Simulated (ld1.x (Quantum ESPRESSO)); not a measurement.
# Ho: generating and testing a TM potential

Task: generate the file, and judge it by its errors in other configurations, its logarithmic derivatives, its ghosts and its cutoff.

Program: ld1.x (Quantum ESPRESSO) 7.5. Reference atom: PBEsol, scalar-relativistic, spherical and spin-unpolarised. All values are calculated.

### 1 The atom and the settings

The settings as typed:

```
element                 : holmium (Ho, Z = 67)
type                    : norm-conserving Troullier–Martins (Kleinman–Bylander form)
frozen core             : [Xe]
valence charge          : 13
reference configuration : 4f11 5d0 6s2 6p0
partial waves           : 6s (bound): rc 2.50 bohr; 6p (bound, empty): rc 3.40 bohr; 5d (bound, empty): rc 2.65 bohr; 4f (bound): rc 1.35 bohr
local potential         : all-electron potential smoothed inside 1.10 bohr (lloc = -1)
core correction         : a·sin(br)/r model core inside 0.65 bohr
```

The outer shells as boxes (Hund's rule for the drawing; the calculation is spin-unpolarised):

```
[Xe] core
4f [↑↓][↑↓][↑↓][↑↓][↑ ][↑ ][↑ ]
5d [  ][  ][  ][  ][  ]
6s [↑↓]
6p [  ][  ][  ]
```

The nodes and maxima of the atom's own shells, from an earlier all-electron run, set the scale for the radii.

All-electron outer shells of the reference configuration (PBEsol, scalar-relativistic, ld1.x):

```csv
shell,level (eV),outermost node (bohr),outermost maximum (bohr)
5s,-50.42,0.61,1.13
5p,-25.90,0.66,1.29
6s,-3.81,1.54,3.43
4f,-3.19,–,0.53
6p,-1.13,1.90,4.75
5d,-1.06,0.75,2.11
```

### 2 Generation

File Ho.in:

```
 &input
   title='Ho', zed=67., rel=1, dft='PBESOL', iswitch=3,
   config='[Xe] 4f11 5d0 6s2 6p0',
   nld=4, rlderiv=3.70, eminld=-2.0, emaxld=5.0, deld=0.02
 /
 &inputp
   pseudotype=2, tm=.true., lloc=-1, rcloc=1.10,
   nlcc=.true., rcore=0.65,
   file_pseudopw='Ho.UPF', file_wfcaegen='ae.wfc', file_wfcncgen='nc.wfc', file_beta='beta', file_chi='chi'
 /
4
6S  1  0   2.00   0.00  2.50  2.50  0.0
6P  2  1   0.00   0.00  3.40  3.40  0.0
5D  3  2   0.00   0.00  2.65  2.65  0.0
4F  4  3  11.00   0.00  1.35  1.35  0.0
 &test
   configts(1)='4f11 5d0 6s2 6p0'
 /
```

On the command line:

```bash
$ ld1.x < Ho.in > Ho.out
```

The output, Ho.out (without the banner and most projector matrices):

```text
     Program LD1 v.7.5
     --------------------------- All-electron run ----------------------------

     Ho
     scalar relativistic calculation

     atomic number is 67.00
     dft =PBESOL   lsd =0 sic =0 latt =0  beta=0.20 tr2=1.0E-14
     Exchange-correlation= PBESOL
                           (   1   4  10   8   0   0   0)
     mesh =1265 r(mesh) =  99.01857 a.u. xmin = -7.00 dx = 0.01250
     1 Ry =  13.60569312 eV, c = 137.03599908

     n l     nl                  e(Ry)          e(Ha)          e(eV)
     1 0     1S 1( 2.00)     -4077.6071     -2038.8036    -55478.6712
     2 0     2S 1( 2.00)      -682.0641      -341.0320     -9279.9548
     2 1     2P 1( 6.00)      -604.2869      -302.1434     -8221.7421
     3 0     3S 1( 2.00)      -152.3181       -76.1590     -2072.3932
     3 1     3P 1( 6.00)      -128.5556       -64.2778     -1749.0882
     4 0     4S 1( 2.00)       -30.0656       -15.0328      -409.0635
     4 1     4P 1( 6.00)       -22.2458       -11.1229      -302.6697
     3 2     3D 1(10.00)       -98.4044       -49.2022     -1338.8605
     5 0     5S 1( 2.00)        -3.7056        -1.8528       -50.4178
     5 1     5P 1( 6.00)        -1.9033        -0.9517       -25.8962
     4 2     4D 1(10.00)       -11.6885        -5.8443      -159.0303
     4 3     4F 1(11.00)        -0.2342        -0.1171        -3.1868
     5 2     5D 1( 0.00)        -0.0778        -0.0389        -1.0587
     6 0     6S 1( 2.00)        -0.2797        -0.1399        -3.8059
     6 1     6P 1( 0.00)        -0.0828        -0.0414        -1.1269

     final scf error:  9.7E-15 reached in  30 iterations

     Etot =  -25224.498643 Ry,  -12612.249321 Ha, -343196.787714 eV

     Ekin =   27281.050654 Ry,   13640.525327 Ha,  371177.603277 eV
     Encl =  -61828.697018 Ry,  -30914.348509 Ha, -841222.277822 eV
     Eh   =    9855.420429 Ry,    4927.710215 Ha,  134089.825957 eV
     Exc  =    -532.272708 Ry,    -266.136354 Ha,   -7241.939126 eV

     normalization and overlap integrals

     s(1S/1S) =  1.000000  <r> =   0.0207  <r2> =    0.0006  r(max) =   0.0132
     s(2S/2S) =  1.000000  <r> =   0.0881  <r2> =    0.0092  r(max) =   0.0749
     s(2P/2P) =  1.000000  <r> =   0.0781  <r2> =    0.0074  r(max) =   0.0605
     s(3S/3S) =  1.000000  <r> =   0.2299  <r2> =    0.0604  r(max) =   0.2113
     s(3P/3P) =  1.000000  <r> =   0.2289  <r2> =    0.0607  r(max) =   0.2086
     s(4S/4S) =  1.000000  <r> =   0.5189  <r2> =    0.3040  r(max) =   0.4821
     s(4P/4P) =  1.000000  <r> =   0.5503  <r2> =    0.3446  r(max) =   0.5068
     s(3D/3D) =  1.000000  <r> =   0.2079  <r2> =    0.0507  r(max) =   0.1687
     s(5S/5S) =  1.000000  <r> =   1.2765  <r2> =    1.8369  r(max) =   1.1278
     s(5P/5P) =  1.000000  <r> =   1.5214  <r2> =    2.6431  r(max) =   1.2941
     s(4D/4D) =  1.000000  <r> =   0.5966  <r2> =    0.4134  r(max) =   0.5261
     s(4F/4F) =  1.000001  <r> =   0.8560  <r2> =    1.0308  r(max) =   0.5261
     s(5D/5D) =  1.000000  <r> =   3.5465  <r2> =   16.4025  r(max) =   2.1071
     s(6S/6S) =  1.000000  <r> =   4.0473  <r2> =   18.6789  r(max) =   3.4308
     s(6P/6P) =  1.000000  <r> =   5.8534  <r2> =   39.7455  r(max) =   4.7484

     ------------------------ End of All-electron run ------------------------

     --------------------- Generating NC pseudopotential ---------------------

      Generating local potential from pseudized AE potential:
      Matching radius rcloc =   1.1000

      Local pseudo, rcloc= 1.100 Estimated cut-off energy=    20.55 Ry

      Computing core charge for nlcc:

       r > 0.65 : true rho core
       r < 0.65 : rho core = a sin(br)/r    a=  77.80  b=   3.85

      Integrated core pseudo-charge :  26.95

      Wfc   6S  rcut= 2.510  Using Troullier-Martins method

      Wfc   6P  rcut= 3.388  Using Troullier-Martins method

      Wfc   5D  rcut= 2.639  Using Troullier-Martins method

      Wfc   4F  rcut= 1.344  Using Troullier-Martins method

     ------------------- End of pseudopotential generation -------------------

     [... the all-electron block is printed once more ...]


     Computing logarithmic derivative in   3.72131
     Computing logarithmic derivative in   3.72131
     Computing the partial wave expansion
     R is outside the sphere for l=    0 j= 0.00
     R is outside the sphere for l=    1 j= 0.00
     R is outside the sphere for l=    2 j= 0.00
     R is outside the sphere for l=    3 j= 0.00

     ---------------------- Testing the pseudopotential ----------------------

     Ho
     scalar relativistic calculation

     atomic number is 67.00   valence charge is 13.00
     dft =PBESOL   lsd =0 sic =0 latt =0  beta=0.20 tr2=1.0E-14
     mesh =1265 r(mesh) =  99.01857 xmin = -7.00 dx = 0.01250

     n l     nl             e AE (Ry)        e PS (Ry)    De AE-PS (Ry)
     4 3     4F   1(11.00)       -0.23422       -0.23422       -0.00000
     3 2     5D   1( 0.00)       -0.07781       -0.07781       -0.00000
     1 0     6S   1( 2.00)       -0.27972       -0.27972       -0.00000
     2 1     6P   1( 0.00)       -0.08283       -0.08283       -0.00000

     eps = 6.5E-15  iter =  8

     Etot =  -25224.498643 Ry,  -12612.249321 Ha, -343196.787714 eV
     Etotps =  -210.287347 Ry,    -105.143673 Ha,   -2861.105107 eV

     Ekin =     332.055216 Ry,     166.027608 Ha,    4517.841363 eV
     Encl =    -455.552137 Ry,    -227.776068 Ha,   -6198.102576 eV
     Ehrt =     138.905897 Ry,      69.452949 Ha,    1889.911013 eV
     Ecxc =    -106.077515 Ry,     -53.038757 Ha,   -1443.258113 eV
     (Ecc =     -70.579768 Ry,     -35.289884 Ha,    -960.286661 eV)
     Epseu=    -119.618808 Ry,     -59.809404 Ha,   -1627.496794 eV

     ---------------------- End of pseudopotential test ----------------------
```

Run time: 4.4 s. Hardware: 1 thread of AMD EPYC 7R13, shared host. (Generation and the later configuration tests together.)

All-electron and pseudo partial waves u(r) = r·R(r), from the program's wave files:

```
r (bohr)    6p AE   6p PS    5d AE   5d PS
   0.170  -0.0667  0.0019   0.1090  0.0022
   0.340   0.0705  0.0075  -0.1440  0.0168
   0.510   0.0810  0.0164  -0.1899  0.0524
   0.680  -0.0196  0.0279  -0.0641  0.1113
   0.850  -0.1143  0.0414   0.0978  0.1885
   1.020  -0.1658  0.0559   0.2391  0.2738
   1.190  -0.1754  0.0709   0.3468  0.3553
   1.360  -0.1545  0.0858   0.4228  0.4236
   1.530  -0.1143  0.1007   0.4731  0.4736
   1.700  -0.0637  0.1158   0.5040  0.5054
   1.870  -0.0085  0.1317   0.5206  0.5221
   2.040   0.0473  0.1493   0.5271  0.5280
   2.210   0.1012  0.1695   0.5265  0.5268
   2.380   0.1518  0.1929   0.5212  0.5213
   2.550   0.1986  0.2199   0.5129  0.5129
   2.720   0.2411  0.2501   0.5026  0.5026
   2.890   0.2794  0.2821   0.4911  0.4911
   3.060   0.3135  0.3139   0.4790  0.4790
   3.230   0.3434  0.3434   0.4664  0.4664
   3.400   0.3694  0.3694   0.4535  0.4535
   3.570   0.3914  0.3914   0.4403  0.4403
   3.740   0.4098  0.4098   0.4269  0.4269
   3.910   0.4247  0.4247   0.4133  0.4133
   4.080   0.4364  0.4364   0.3995  0.3995
   4.250   0.4449  0.4449   0.3857  0.3857
   4.420   0.4506  0.4506   0.3719  0.3719
```

### 3 Transferability test

File Ho.test.in:

```
 &input
   title='Ho', zed=67., rel=1, dft='PBESOL', iswitch=2,
   config='[Xe] 4f11 5d0 6s2 6p0'
 /
 &test
   file_pseudo='Ho.UPF', nconf=8,
   configts(1)='4f11 5d0 6s2 6p0',
   configts(2)='4f11 5d0 6s1 6p0',
   configts(3)='4f11 5d0 6s0 6p0',
   configts(4)='4f10 5d0 6s0 6p0',
   configts(5)='4f11 5d0 6s1 6p1',
   configts(6)='4f12 5d0 6s0 6p0',
   configts(7)='4f11 5d1 6s0 6p0',
   configts(8)='4f11 5d0 6s1.5 6p0'
 /
```

On the command line:

```bash
$ ld1.x < Ho.test.in > Ho.test.out
```

Ho.test.out, the pseudopotential blocks, each with the warnings that came before it:

```text
     ---------------------- Testing the pseudopotential ----------------------

     Ho
     scalar relativistic calculation

     atomic number is 67.00   valence charge is 13.00
     dft =PBESOL   lsd =0 sic =0 latt =0  beta=0.20 tr2=1.0E-14
     mesh =1265 r(mesh) =  99.01857 xmin = -7.00 dx = 0.01250

     n l     nl             e AE (Ry)        e PS (Ry)    De AE-PS (Ry)
     4 3     4F   1(11.00)       -0.23422       -0.23422       -0.00000
     3 2     5D   1( 0.00)       -0.07781       -0.07781       -0.00000
     1 0     6S   1( 2.00)       -0.27972       -0.27972       -0.00000
     2 1     6P   1( 0.00)       -0.08283       -0.08283       -0.00000

     eps = 7.4E-15  iter = 15

     Etot =  -25224.498643 Ry,  -12612.249321 Ha, -343196.787714 eV
     Etotps =  -210.287348 Ry,    -105.143674 Ha,   -2861.105121 eV

     Ekin =     332.055216 Ry,     166.027608 Ha,    4517.841364 eV
     Encl =    -455.552138 Ry,    -227.776069 Ha,   -6198.102593 eV
     Ehrt =     138.905898 Ry,      69.452949 Ha,    1889.911021 eV
     Ecxc =    -106.077515 Ry,     -53.038757 Ha,   -1443.258115 eV
     (Ecc =     -70.579768 Ry,     -35.289884 Ha,    -960.286661 eV)
     Epseu=    -119.618808 Ry,     -59.809404 Ha,   -1627.496798 eV

     ---------------------- End of pseudopotential test ----------------------

     Warning: n=2, l=1 expected 0 nodes, found 1
     ---------------------- Testing the pseudopotential ----------------------

     Ho
     [...]
     n l     nl             e AE (Ry)        e PS (Ry)    De AE-PS (Ry)
     4 3     4F   1(11.00)       -0.71335       -0.71607        0.00272
     3 2     5D   1( 0.00)       -0.49837       -0.50071        0.00234
     1 0     6S   1( 1.00)       -0.65706       -0.65850        0.00144
     2 1     6P   1( 0.00)       -0.39781       -0.39781        0.00000

     eps = 1.7E-15  iter = 10

     Etot =  -25224.033918 Ry,  -12612.016959 Ha, -343190.464806 eV
     Etotps =  -209.821954 Ry,    -104.910977 Ha,   -2854.773116 eV
     dEtot_ae =       0.464725 Ry
     dEtot_ps =       0.465394 Ry,   Delta E=      -0.000669 Ry

     [...]
     ---------------------- End of pseudopotential test ----------------------

     ---------------------- Testing the pseudopotential ----------------------

     Ho
     [...]
     n l     nl             e AE (Ry)        e PS (Ry)    De AE-PS (Ry)
     4 3     4F   1(11.00)       -1.27202       -1.28495        0.01294  !
     3 2     5D   1( 0.00)       -0.98869       -0.99979        0.01110  !
     1 0     6S   1( 0.00)       -1.06666       -1.07466        0.00800  !
     2 1     6P   1( 0.00)       -0.73905       -0.73905        0.00000

     eps = 5.8E-15  iter =  9

     Etot =  -25223.174249 Ry,  -12611.587125 Ha, -343178.768425 eV
     Etotps =  -208.958016 Ry,    -104.479008 Ha,   -2843.018639 eV
     dEtot_ae =       1.324393 Ry
     dEtot_ps =       1.329332 Ry,   Delta E=      -0.004939 Ry

     [...]
     ---------------------- End of pseudopotential test ----------------------

     Warning: n=4, l=3 expected 0 nodes, found 1
     ---------------------- Testing the pseudopotential ----------------------

     Ho
     [...]
     n l     nl             e AE (Ry)        e PS (Ry)    De AE-PS (Ry)
     4 3     4F   1(10.00)       -2.58273       -2.78757        0.20484  !
     3 2     5D   1( 0.00)       -1.82868       -1.91317        0.08449  !
     1 0     6S   1( 0.00)       -1.70456       -1.73692        0.03236  !
     2 1     6P   1( 0.00)       -1.27998       -1.27998        0.00000

     eps = 4.4E-15  iter =  7

     Etot =  -25221.263076 Ry,  -12610.631538 Ha, -343152.765586 eV
     Etotps =  -206.949018 Ry,    -103.474509 Ha,   -2815.684831 eV
     dEtot_ae =       3.235567 Ry
     dEtot_ps =       3.338330 Ry,   Delta E=      -0.102763 Ry

     [...]
     ---------------------- End of pseudopotential test ----------------------

     BEWARE! Errors in PS-KS equations
     ---------------------- Testing the pseudopotential ----------------------

     Ho
     [...]
     n l     nl             e AE (Ry)        e PS (Ry)    De AE-PS (Ry)
     4 3     4F   1(11.00)       -0.34271       -0.71607        0.37336  !
     3 2     5D   1( 0.00)       -0.15467       -0.14465       -0.01002  !
     1 0     6S   1( 1.00)       -0.33956       -0.65850        0.31894  !
     2 1     6P   1( 1.00)       -0.13158       -0.15310        0.02152  !

     eps = 4.7E-15  iter = 58

     Etot =  -25224.296249 Ry,  -12612.148124 Ha, -343194.034006 eV
     Etotps =  -209.975057 Ry,    -104.987528 Ha,   -2856.856188 eV
     dEtot_ae =       0.202394 Ry
     dEtot_ps =       0.312291 Ry,   Delta E=      -0.109897 Ry

     [...]
     ---------------------- End of pseudopotential test ----------------------

     Warning: convergence not achieved
     Warning: n=1, l=0 expected 0 nodes, found 4
     Warning: n=3, l=2 expected 0 nodes, found 3
     ---------------------- Testing the pseudopotential ----------------------

     Ho
     [...]
     n l     nl             e AE (Ry)        e PS (Ry)    De AE-PS (Ry)
     4 3     4F   1(12.00)       -0.26634       -0.00000       -0.26634  !
     3 2     5D   1( 0.00)       -0.33514       -0.33514        0.00000
     1 0     6S   1( 0.00)       -0.54230       -0.54230        0.00000
     2 1     6P   1( 0.00)       -0.31873       -0.31873        0.00000

     eps = 6.8E-08  iter =201

     Etot =  -25223.909842 Ry,  -12611.954921 Ha, -343188.776677 eV
     Etotps =   -70.579768 Ry,     -35.289884 Ha,    -960.286661 eV
     dEtot_ae =       0.588800 Ry
     dEtot_ps =     139.707580 Ry,   Delta E=    -139.118780 Ry

     [...]
     ---------------------- End of pseudopotential test ----------------------

     ---------------------- Testing the pseudopotential ----------------------

     Ho
     [...]
     n l     nl             e AE (Ry)        e PS (Ry)    De AE-PS (Ry)
     4 3     4F   1(11.00)       -0.59367       -0.57917       -0.01450  !
     3 2     5D   1( 1.00)       -0.41951       -0.41801       -0.00150
     1 0     6S   1( 0.00)       -0.59815       -0.59944        0.00128
     2 1     6P   1( 0.00)       -0.35600       -0.35600        0.00000

     eps = 2.3E-16  iter =  9

     Etot =  -25223.864843 Ry,  -12611.932421 Ha, -343188.164426 eV
     Etotps =  -209.651477 Ry,    -104.825738 Ha,   -2852.453659 eV
     dEtot_ae =       0.633800 Ry
     dEtot_ps =       0.635871 Ry,   Delta E=      -0.002071 Ry

     [...]
     ---------------------- End of pseudopotential test ----------------------

     ---------------------- Testing the pseudopotential ----------------------

     Ho
     [...]
     n l     nl             e AE (Ry)        e PS (Ry)    De AE-PS (Ry)
     4 3     4F   1(11.00)       -0.46260       -0.46332        0.00073
     3 2     5D   1( 0.00)       -0.27768       -0.27833        0.00065
     1 0     6S   1( 1.50)       -0.46316       -0.46354        0.00038
     2 1     6P   1( 0.00)       -0.23435       -0.27022        0.03587  !

     eps = 6.7E-15  iter =  9

     Etot =  -25224.313516 Ry,  -12612.156758 Ha, -343194.268938 eV
     Etotps =  -210.102089 Ry,    -105.051044 Ha,   -2858.584544 eV
     dEtot_ae =       0.185127 Ry
     dEtot_ps =       0.185259 Ry,   Delta E=      -0.000132 Ry

     [...]
     ---------------------- End of pseudopotential test ----------------------
```

2 tests gave no usable energy difference (4f11 5d0 6s1 6p1; 4f12 5d0 6s0 6p0).

Energies count from the reference configuration 4f11 5d0 6s2 6p0; the error is all-electron less pseudo. A star marks tests that logged a warning.

```tsv
valence configuration	charge	ΔE all-electron (eV)	error AE − PS (meV)
4f11 5d0 6s1 6p0 *	+1	6.323	-9.1
4f11 5d0 6s0 6p0	+2	18.019	-67
4f10 5d0 6s0 6p0 *	+3	44.022	-1398
4f11 5d1 6s0 6p0	+1	8.623	-28
4f11 5d0 6s1.5 6p0	+0.5	2.519	-1.8
```

### 4 Logarithmic derivatives

Taken from the files of the generation run. The phase is arctan(r·u′/u) with u = r·R, unwrapped, with energies in Ry. A pole is an energy at which the radial function vanishes at the test radius. The pseudo phase is shifted by a multiple of π to meet the all-electron one at the reference energy. Levels narrower than the energy grid can be missing from the poles. The last column is the largest difference on the grid between −1 and +1 Ry.

| channel | radius (bohr) | reference (Ry) | poles AE | poles PS | window around the reference with phases within 0.05 rad (Ry) | largest difference near zero (rad) |
| --- | --- | --- | --- | --- | --- | --- |
| s | 3.72 | -0.28 | 0.71 | 0.71, 4.35 | below 1.9 | 0.003 |
| p | 3.72 | -0.08 | -1.88, 1.58 | 0.43, 2.12 | -1.7 to 0.1 | 2.904 |
| d | 3.72 | -0.08 | 0.26, 3.22 | 0.26, 3.15 | below 1.4 | 0.003 |
| f | 3.72 | -0.23 | -0.23, 2.22 | -0.23, 2.24 | below 3.4 | 0.008 |

Phases (rad) along the scan:

```
E (Ry)    p AE     p PS    d AE    d PS
 -2.00   1.276   -1.777   1.377   1.377
 -1.52  -1.788   -1.812   1.347   1.347
 -1.04  -1.854   -1.870   1.293   1.293
 -0.56  -1.976   -1.988   1.153   1.153
 -0.08  -2.390   -2.390  -0.582  -0.582
  0.40  -3.995   -4.561  -1.662  -1.663
  0.88  -4.525   -7.429  -1.905  -1.908
  1.36  -4.672   -7.713  -2.680  -2.716
  1.84  -4.754   -7.815  -4.259  -4.279
  2.32  -4.826   -7.879  -4.553  -4.562
  2.80  -4.929   -7.938  -4.657  -4.665
  3.28  -5.201   -8.014  -4.719  -4.729
  3.76  -6.756   -8.176  -4.772  -4.787
  4.24  -7.550   -9.106  -4.833  -4.868
  4.72  -7.708  -10.612  -4.939  -5.069
```

### 5 Plane-wave convergence, by spherical Bessel functions

This step uses the generator's waves and projectors in a separate script. Basis: spherical Bessel functions vanishing at 20 bohr, q² up to the cutoff; potential fixed at the reference.

All-electron valence levels (Ry): 6s -0.2797, 6p -0.0828, 5d -0.0778, 4f -0.2342. The lowest levels of each channel (Ry) by cutoff; the last column sums, over occupied levels, occupation times the distance from the level at 400 Ry. A positive value at high cutoff is not a bound level.

```
cutoff (Ry)      s #1     s #2     s #3      p #1     p #2     d #1     f #1  Σ f·Δε (mRy)
          8   -6.7627  -0.2727   0.0048   -1.5105  -0.0823  -0.0421   0.0973        3660.3
         15  -11.6565  -0.2791   0.0043   -4.8340  -0.0827  -0.0741   0.0973        3647.3
         25  -14.7928  -0.2796  -0.0004   -7.6456  -0.0828  -0.0778   0.0973        3646.5
         40  -17.2705  -1.1812  -0.2797   -9.6781  -0.0828  -0.0778   0.0973        3646.2
         55  -17.9981  -1.8283  -0.2797  -10.5043  -0.0828  -0.0778   0.0973        3646.1
         90  -18.3176  -2.2313  -0.2797  -10.8951  -0.0828  -0.0778   0.0973        3645.9
        120  -18.3370  -2.2710  -0.2797  -10.9240  -0.0828  -0.0778   0.0971        3644.5
        180  -18.3396  -2.2761  -0.2797  -10.9267  -0.0828  -0.0778  -0.2124         240.3
        230  -18.3397  -2.2762  -0.2797  -10.9267  -0.0828  -0.0778  -0.2336           6.5
        260  -18.3397  -2.2762  -0.2797  -10.9267  -0.0828  -0.0778  -0.2338           4.9
        400  -18.3397  -2.2762  -0.2797  -10.9267  -0.0828  -0.0778  -0.2342           0.0
```

The sum stays within 10 mRy from 230 Ry and within 1 mRy only somewhere over 300 Ry. The sum leaves out empty levels, which can need more. Ghost test: ghost states, bound below the all-electron valence or empty levels of the same l: s at -249.5 eV, p at -148.7 eV, s at -31.0 eV.

### 6 Summary of results

| quantity | value |
| --- | --- |
| cutoffs for 10 and 1 mRy, occupied levels | 230 Ry and over 300 Ry |
| bound ghosts | s at -249.52 eV, p at -148.67 eV, s at -30.97 eV |
| largest test error (AE − PS) | -1398 meV, for 4f10 5d0 6s0 6p0 (one of 4 tests with a warning) (2 tests unsolved) |
| largest phase difference near zero energy, channels read | 2.904 rad |

It has a bound ghost (s, p), a state that the atom doesn't have, and that rules the file out. The worst unpolarised test, 4f10 5d0 6s0 6p0, is off by 1398 meV on 44.0 eV; by total energies transferability rates as poor. Of the tests 2 gave no usable energy difference, which is a warning in itself. The potential is very hard: the looser tolerance needs 230 Ry. The tighter tolerance needs over 300 Ry, and converged work needs a cutoff nearer that. The slowest occupied level is 4f: taken alone it needs 230 Ry to come within 1 mRy, against 12 Ry for 6s. Of the channels read, p scatters worst near zero energy, by up to 2.90 rad. A step near π is an extra or missing state, not a misfit of shape. The pseudo curves have a pole with no partner nearby in the atom's: p at 0.43 Ry. At positive energy that is a spurious or a displaced resonance. All of this concerns the isolated atom, not yet a solid.
